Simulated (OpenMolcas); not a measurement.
# Mn³⁺ among point charges: CASSCF and CASPT2 levels and susceptibility, part 2 of 2

Aim: the splitting of the states of Mn³⁺ in the field of 5 point charges, its lowest levels with spin-orbit coupling and its magnetic susceptibility.

OpenMolcas 26.06; ANO-RCC-VTZP, DKH2, active space 4 electrons in 5 orbitals (3d), orbitals: per spin and parity. Surroundings: 5 point charges of -0.5 e arranged as a trigonal bipyramid (D3h), 1.83 Å from the ion, with the axial distance 2.104 Å. Earlier steps stand in the parts before.

## 7. CASPT2: IPEA 0.25, imaginary shift 0.1 (closed shells correlated: 3s 3p)

File a.inp:

```
>>> COPY JOB001 $Project.JobIph
&CASPT2
Multistate=5 1 2 3 4 5
NoMult
Frozen=5
IPEA=0.25
Imaginary=0.1
MaxIter=60
WThr=0.0 0.3 0.05
PrWF=0.5
NoMix
>>> COPY JOB002 $Project.JobIph
&CASPT2
Multistate=45 1 2 3 4 5 6 7 8 9 10 11 12 13 14 15 16 17 18 19 20 21 22
23 24 25 26 27 28 29 30 31 32 33 34 35 36 37 38 39 40 41 42 43 44 45
NoMult
Frozen=5
IPEA=0.25
Imaginary=0.1
MaxIter=60
WThr=0.0 0.3 0.05
PrWF=0.5
NoMix
>>> COPY JOB003 $Project.JobIph
&CASPT2
Multistate=50 1 2 3 4 5 6 7 8 9 10 11 12 13 14 15 16 17 18 19 20 21 22
23 24 25 26 27 28 29 30 31 32 33 34 35 36 37 38 39 40 41 42 43 44 45 46
47 48 49 50
NoMult
Frozen=5
IPEA=0.25
Imaginary=0.1
MaxIter=60
WThr=0.0 0.3 0.05
PrWF=0.5
NoMix
```

Output:

```text
Orbital specifications:
      -----------------------

      Symmetry species                           1
                                                 a
      Frozen orbitals                            5
      Inactive orbitals                          4
      Active orbitals                            5
      Secondary orbitals                        45
      Deleted orbitals                           0
      Number of basis functions                 59
Type of calculation                        SS-CASPT2
      Fock operator                              state-specific
      IPEA shift                                 0.25
      Real shift                                 0.00
      Imaginary shift                            0.10
      The input orbitals will be transformed to quasi-canonical
Reference energy:       -1157.4666776608
      E2 (Non-variational):      -0.3679716529
      Shift correction:          -0.0000695259
      E2 (Variational):          -0.3680411788
      Total energy:           -1157.8347188396
      Residual norm:              0.0000001564
      Reference weight:           0.95644
      Contributions to the CASPT2 correlation energy
      Active & Virtual Only:         -0.0444212575
      One Inactive Excited:          -0.1854320267
      Two Inactive Excited:          -0.1381183687
Reference energy:       -1157.4662746695
      E2 (Non-variational):      -0.3680057429
      Shift correction:          -0.0000695037
      E2 (Variational):          -0.3680752466
      Total energy:           -1157.8343499161
      Residual norm:              0.0000001344
      Reference weight:           0.95643
      Contributions to the CASPT2 correlation energy
      Active & Virtual Only:         -0.0443772485
      One Inactive Excited:          -0.1855478512
      Two Inactive Excited:          -0.1380806433
::    CASPT2 Root  1     Total energy:  -1157.83471884
::    CASPT2 Root  2     Total energy:  -1157.83434992
::    CASPT2 Root  3     Total energy:  -1157.83431670
::    CASPT2 Root  4     Total energy:  -1157.83133569
::    CASPT2 Root  5     Total energy:  -1157.83133568
Orbital specifications:
      -----------------------

      Symmetry species                           1
                                                 a
      Frozen orbitals                            5
      Inactive orbitals                          4
      Active orbitals                            5
      Secondary orbitals                        45
      Deleted orbitals                           0
      Number of basis functions                 59
Type of calculation                        SS-CASPT2
      Fock operator                              state-specific
      IPEA shift                                 0.25
      Real shift                                 0.00
      Imaginary shift                            0.10
      The input orbitals will be transformed to quasi-canonical
Reference energy:       -1157.3609304851
      E2 (Non-variational):      -0.3764284861
      Shift correction:          -0.0000777415
      E2 (Variational):          -0.3765062276
      Total energy:           -1157.7374367127
      Residual norm:              0.0000008915
      Reference weight:           0.95470
      Contributions to the CASPT2 correlation energy
      Active & Virtual Only:         -0.0485342371
      One Inactive Excited:          -0.1945776800
      Two Inactive Excited:          -0.1333165690
Reference energy:       -1157.3609212570
      E2 (Non-variational):      -0.3764267623
      Shift correction:          -0.0000775882
      E2 (Variational):          -0.3765043505
      Total energy:           -1157.7374256075
      Residual norm:              0.0000008913
      Reference weight:           0.95470
      Contributions to the CASPT2 correlation energy
      Active & Virtual Only:         -0.0485307985
      One Inactive Excited:          -0.1945800145
      Two Inactive Excited:          -0.1333159493
::    CASPT2 Root  1     Total energy:  -1157.73743671
::    CASPT2 Root  2     Total energy:  -1157.73742561
::    CASPT2 Root  3     Total energy:  -1157.73808521
::    CASPT2 Root  4     Total energy:  -1157.73820413
::    CASPT2 Root  5     Total energy:  -1157.73693123
::    CASPT2 Root  6     Total energy:  -1157.73682490
::    CASPT2 Root  7     Total energy:  -1157.73675751
::    CASPT2 Root  8     Total energy:  -1157.73675805
::    CASPT2 Root  9     Total energy:  -1157.73660057
::    CASPT2 Root 10     Total energy:  -1157.73503869
::    CASPT2 Root 11     Total energy:  -1157.73504165
::    CASPT2 Root 12     Total energy:  -1157.73572158
::    CASPT2 Root 13     Total energy:  -1157.73561590
::    CASPT2 Root 14     Total energy:  -1157.73561612
::    CASPT2 Root 15     Total energy:  -1157.73037747
::    CASPT2 Root 16     Total energy:  -1157.73026757
::    CASPT2 Root 17     Total energy:  -1157.72907507
::    CASPT2 Root 18     Total energy:  -1157.72906085
::    CASPT2 Root 19     Total energy:  -1157.72933087
::    CASPT2 Root 20     Total energy:  -1157.72933225
::    CASPT2 Root 21     Total energy:  -1157.72447709
::    CASPT2 Root 22     Total energy:  -1157.71802601
::    CASPT2 Root 23     Total energy:  -1157.71891637
::    CASPT2 Root 24     Total energy:  -1157.71904125
::    CASPT2 Root 25     Total energy:  -1157.71720535
::    CASPT2 Root 26     Total energy:  -1157.71720532
::    CASPT2 Root 27     Total energy:  -1157.71525578
::    CASPT2 Root 28     Total energy:  -1157.71500053
::    CASPT2 Root 29     Total energy:  -1157.71462248
::    CASPT2 Root 30     Total energy:  -1157.71460165
Orbital specifications:
      -----------------------

      Symmetry species                           1
                                                 a
      Frozen orbitals                            5
      Inactive orbitals                          4
      Active orbitals                            5
      Secondary orbitals                        45
      Deleted orbitals                           0
      Number of basis functions                 59
Type of calculation                        SS-CASPT2
      Fock operator                              state-specific
      IPEA shift                                 0.25
      Real shift                                 0.00
      Imaginary shift                            0.10
      The input orbitals will be transformed to quasi-canonical
Reference energy:       -1157.3088749948
      E2 (Non-variational):      -0.3800435662
      Shift correction:          -0.0000796944
      E2 (Variational):          -0.3801232607
      Total energy:           -1157.6889982554
      Residual norm:              0.0000005481
      Reference weight:           0.95419
      Contributions to the CASPT2 correlation energy
      Active & Virtual Only:         -0.0497450530
      One Inactive Excited:          -0.1999966912
      Two Inactive Excited:          -0.1303018221
Reference energy:       -1157.3082050030
      E2 (Non-variational):      -0.3802581002
      Shift correction:          -0.0000782989
      E2 (Variational):          -0.3803363991
      Total energy:           -1157.6885414020
      Residual norm:              0.0000005378
      Reference weight:           0.95419
      Contributions to the CASPT2 correlation energy
      Active & Virtual Only:         -0.0496062880
      One Inactive Excited:          -0.2004587162
      Two Inactive Excited:          -0.1301930960
::    CASPT2 Root  1     Total energy:  -1157.68899826
::    CASPT2 Root  2     Total energy:  -1157.68854140
::    CASPT2 Root  3     Total energy:  -1157.68853893
::    CASPT2 Root  4     Total energy:  -1157.68894744
::    CASPT2 Root  5     Total energy:  -1157.68870715
::    CASPT2 Root  6     Total energy:  -1157.68781303
::    CASPT2 Root  7     Total energy:  -1157.68775494
::    CASPT2 Root  8     Total energy:  -1157.69026518
::    CASPT2 Root  9     Total energy:  -1157.69025235
::    CASPT2 Root 10     Total energy:  -1157.68921532
::    CASPT2 Root 11     Total energy:  -1157.68940511
::    CASPT2 Root 12     Total energy:  -1157.68659004
::    CASPT2 Root 13     Total energy:  -1157.68659489
::    CASPT2 Root 14     Total energy:  -1157.69306867
::    CASPT2 Root 15     Total energy:  -1157.69306614
::    CASPT2 Root 16     Total energy:  -1157.69086308
::    CASPT2 Root 17     Total energy:  -1157.69101462
::    CASPT2 Root 18     Total energy:  -1157.68879166
::    CASPT2 Root 19     Total energy:  -1157.68879144
::    CASPT2 Root 20     Total energy:  -1157.68744688
::    CASPT2 Root 21     Total energy:  -1157.68316797
::    CASPT2 Root 22     Total energy:  -1157.68316592
::    CASPT2 Root 23     Total energy:  -1157.67790184
::    CASPT2 Root 24     Total energy:  -1157.65384209
::    CASPT2 Root 25     Total energy:  -1157.65103492
::    CASPT2 Root 26     Total energy:  -1157.65101993
::    CASPT2 Root 27     Total energy:  -1157.64871669
::    CASPT2 Root 28     Total energy:  -1157.64871694
::    CASPT2 Root 29     Total energy:  -1157.62703265
::    CASPT2 Root 30     Total energy:  -1157.62551974
```

This run: 25 s of run time, 1 thread, shared host.

SS-CASPT2: lowest energy less the reference's lowest, -0.3680 hartree; reference weights 0.940 to 0.956.

Spin-free states, with their symmetry labels:

```csv
state,degeneracy,E (cm-1),free-ion L (%)
5A1,1,0,D (100)
5E,2,85,D (100)
5E,2,743,D (100)
3E,2,21196,H (100)
3A1,1,21351,H (98)
3A2,1,21353,H (98)
3E,2,21474,H (100)
3E,2,21500,H (96)
3A2,1,21534,H (96)
3A2,1,21727,P (86)
3E,2,21751,P (85)
3E,2,21877,H (100)
3E,2,22912,F (99)
3E,2,23130,F (88)
3A1,1,23186,F (97)
3A2,1,23189,F (97)
3A2,1,24195,F (85)
3E,2,25402,G (100)
3A1,1,25611,G (100)
3E,2,25791,G (98)
3E,2,26247,G (99)
3A2,1,26358,G (100)
3A1,1,26363,G (100)
1A1,1,31089,G (87)
```

With spin-orbit coupling:

| E (cm-1) | Degeneracy | Label | 2S+1 | g |
| --- | --- | --- | --- | --- |
| 0 | 1 | A1 | 5 |  |
| 34 | 1 | A2 | 5 |  |
| 140 | 2 | E | 5 | 0.00 0.00 2.11 |
| 220 | 1 | A1 | 5 |  |
| 280 | 2 | E | 5 | 0.00 0.00 2.05 |
| 290 | 2 | E | 5 | 0.00 0.00 7.04 |
| 430 | 2 | E | 5 | 0.00 0.00 4.99 |
| 600 | 2 |  | 5 | 0.00 0.00 8.13 |
| 830 | 2 | E | 5 | 0.00 0.00 12.01 |
| 980 | 2 | E | 5 | 0.00 0.00 5.53 |
| 1060 | 1 | A2 | 5 |  |
| 1230 | 1 | A1 | 5 |  |
| 1270 | 2 | E | 5 | 0.00 0.00 2.33 |
| 1320 | 2 | E | 5 | 0.00 0.00 5.98 |
| 1350 | 2 |  | 5 | 0.00 0.00 9.88 |
| 21050 | 1 | A1 | 3 |  |
| 21340 | 1 | A2 | 3 |  |
| 21340 | 1 | A1 | 3 |  |
| 21490 | 2 | E | 3 | 0.00 0.00 2.46 |
| 21500 | 2 | E | 3 | 0.00 0.00 8.00 |
| 21580 | 2 | E | 3 | 0.00 0.00 1.25 |
| 21600 | 1 | A2 | 3 |  |
| 21620 | 2 | E | 3 | 0.00 0.00 2.97 |
| 21630 | 1 | A1 | 3 |  |

Powder χT (cm³ K/mol): 0.05 at 2 K, 0.11 at 5 K, 0.22 at 10 K, 0.41 at 20 K, 0.72 at 50 K, 1.07 at 100 K, 1.34 at 150 K, 1.56 at 200 K, 1.73 at 250 K, 1.89 at 300 K.

## 8. The methods side by side

A. CASSCF
B. SS-CASPT2, IPEA 0.25, imaginary shift 0.1 (closed shells correlated: 3s 3p)

```
method  ground state  first state of that spin (cm-1)  first gap with spin-orbit (cm-1)  χT at 300 K
     A           5A1                         5E 88.45                              34.1         1.89
     B           5A1                         5E 84.61                              33.7         1.89
```

## 9. Summary of results

This closing draws on all 2 parts.

| quantity | value |
| --- | --- |
| method | SS-CASPT2, IPEA 0.25, imaginary shift 0.1 (closed shells correlated: 3s 3p) |
| spin-free ground state | 5A1, 1-fold in its orbital part |
| first state of the same spin within the active space | 5E at 84.6 cm⁻¹ |
| lowest level | 1-fold A1 |
| next level | 33.7 cm⁻¹ |
| χT at 300 K | 1.89 cm³ K/mol |
| effective moment at 300 K | 3.89 μB |

Cost by method:

| method | time of its own steps | time with the reference |
| --- | --- | --- |
| A. CASSCF | 26 s | 26 s |
| B. SS-CASPT2, IPEA 0.25, imaginary shift 0.1, +3s 3p | 25 s | 51 s |

Times are of one thread on a shared host.

The spin-free ground state (5A1) comes to 100 % from free-ion D terms and keeps the highest spin of the shell. χT at 300 K is 1.89, against 3.01 cm³ K/mol for the spin alone, so spin-orbit coupling lowers it. An active space of the d shell alone favours high spin; real ions in strong fields can be low spin. CASPT2 does not keep the components of a term degenerate, and the means are used. The field of point charges can differ much from that of real complexes. With metal d orbitals alone active, the gaps between spin states are rough; where two lie within a few thousand cm-1, their order is open. This is an electrostatic model: the charges have no orbitals.

Of two timed runs behind this, the shorter took 25 s of wall time and the longer 26 s, on one thread (processor not recorded).
